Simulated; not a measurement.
**AlSbHBrClF: geometry optimisation**

Program: an electronic-structure code. Level of theory: RKS PBE0-D4/def2-SVP. These are calculated values, not measurements.

## (1) The system as given

SMILES `[F][AlH][Sb]([Cl])[Br]`, 6 atoms, charge 0, spin multiplicity 1.

Atoms are counted from 1 here; the program's logs count them from 0.

Bond lengths: F1–Al2 1.684 Å, Al2–Sb3 2.697 Å, Al2–Br5 2.563 Å, Al2–H6 1.589 Å, Sb3–Cl4 2.394 Å, Sb3–Br5 2.718 Å. Angles: F1–Al2–Sb3 117.2°, F1–Al2–Br5 109.8°, F1–Al2–H6 119.2°, Sb3–Al2–Br5 62.2°, Sb3–Al2–H6 121.9°, Br5–Al2–H6 108.7°, Al2–Sb3–Cl4 95.5°, Al2–Sb3–Br5 56.5°, Cl4–Sb3–Br5 98.8°, Al2–Br5–Sb3 61.3°.

Coordinates:

```csv
atom,x (Å),y (Å),z (Å)
F1,-1.4815,-0.5078,1.2585
Al2,-0.0568,0.3272,0.9308
Sb3,1.4242,-0.5294,-1.1539
Cl4,-0.0913,-2.2615,-1.8138
Br5,-0.2786,1.5850,-1.2913
H6,0.5261,1.3224,2.0233
```

## (2) Relaxation

Contents of input.yaml:

```yaml
crystal:
  periodic: [false, false, false]
  atoms:
    - { symbol: F, position_ang: [-1.481515, -0.50778, 1.258493] }
    - { symbol: Al, position_ang: [-0.056793, 0.327248, 0.93083] }
    - { symbol: Sb, position_ang: [1.424198, -0.529358, -1.153883] }
    - { symbol: Cl, position_ang: [-0.091311, -2.261503, -1.813805] }
    - { symbol: Br, position_ang: [-0.278576, 1.584978, -1.291261] }
    - { symbol: H, position_ang: [0.526096, 1.322415, 2.023326] }
basis:
  gaussian: { orbitals: def2-SVP }
hamiltonian:
  xc: pbe0
  dispersion: d4
output:
  forces: true
relax:
  f_tol: 0.003
  max_steps: 120
```

On the command line:

```console
$ dft run input.yaml --threads 1 --pin off --max-ram 2560MiB --backend cpu --events-out ev --progress --plain --runs-dir out
```

Q: Estimate wall time and peak memory on 1 thread of Intel Xeon Platinum 8375C at 2.90GHz (Ice Lake), shared host.

About 76 s, with a peak of 0.34 GiB.
